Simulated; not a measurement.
# CaTl: the cost of one run

Computed with an electronic-structure code (DFT PBE, scalar-relativistic, plane waves, PAW, unless a step's input says otherwise).

## (1) Starting point

It takes space group Pm-3m (No. 221, cubic). Conventional cell: a = 4.112 Å, b = 4.112 Å, c = 4.112 Å, α = 90.00°, β = 90.00°, γ = 90.00°. Sr (site symmetry m-3m) is surrounded by 8 Tl at 3.56 Å. Around Tl (site symmetry m-3m) lie 8 Sr at 3.56 Å.

As a file:

```cif
data_structure
_symmetry_space_group_name_H-M 'Pm-3m'
_symmetry_Int_Tables_number 221
_cell_length_a 4.1119
_cell_length_b 4.1119
_cell_length_c 4.1119
_cell_angle_alpha 90.000
_cell_angle_beta 90.000
_cell_angle_gamma 90.000
_cell_volume 69.52
loop_
_atom_site_label
_atom_site_type_symbol
_atom_site_symmetry_multiplicity
_atom_site_Wyckoff_symbol
_atom_site_fract_x
_atom_site_fract_y
_atom_site_fract_z
_atom_site_occupancy
Sr1 Sr 1 a 0.00000 0.00000 0.00000 1
Tl1 Tl 1 b 0.50000 0.50000 0.50000 1
```

It is the result of an earlier relaxation at this level (volume 34.76 Å³/atom; gap on the mesh: none (metal)).

## (2) Sr → Ca: the starting cell

The start of CaTl: fractional positions of relaxed SrTl, cell scaled by 0.961, a guess from tabulated radii.

## (3) A first look at the start (CaTl)

input.yaml

```yaml
crystal:
  lattice:
    - [3.9508313799, 0.0, 0.0]
    - [0.0, 3.9508313799, 0.0]
    - [0.0, 0.0, 3.9508313799]
  atoms:
    - { symbol: Ca, position: [0.0, 0.0, 0.0] }
    - { symbol: Tl, position: [0.5, 0.5, 0.5] }
basis:
  ecutwfc: 420
kpoints:
  mp_grid: { grid: [4, 4, 4] }
hamiltonian:
  xc: pbe
scf:
  occupations: { method: gaussian, width: 0.1 }
output:
  forces: true
  stress: true
  eigenvalues: true
```

Q: Estimate wall time and peak memory on 1 thread of an Arm CPU, shared host.

About 1.4 s, with a peak of 0.27 GiB.
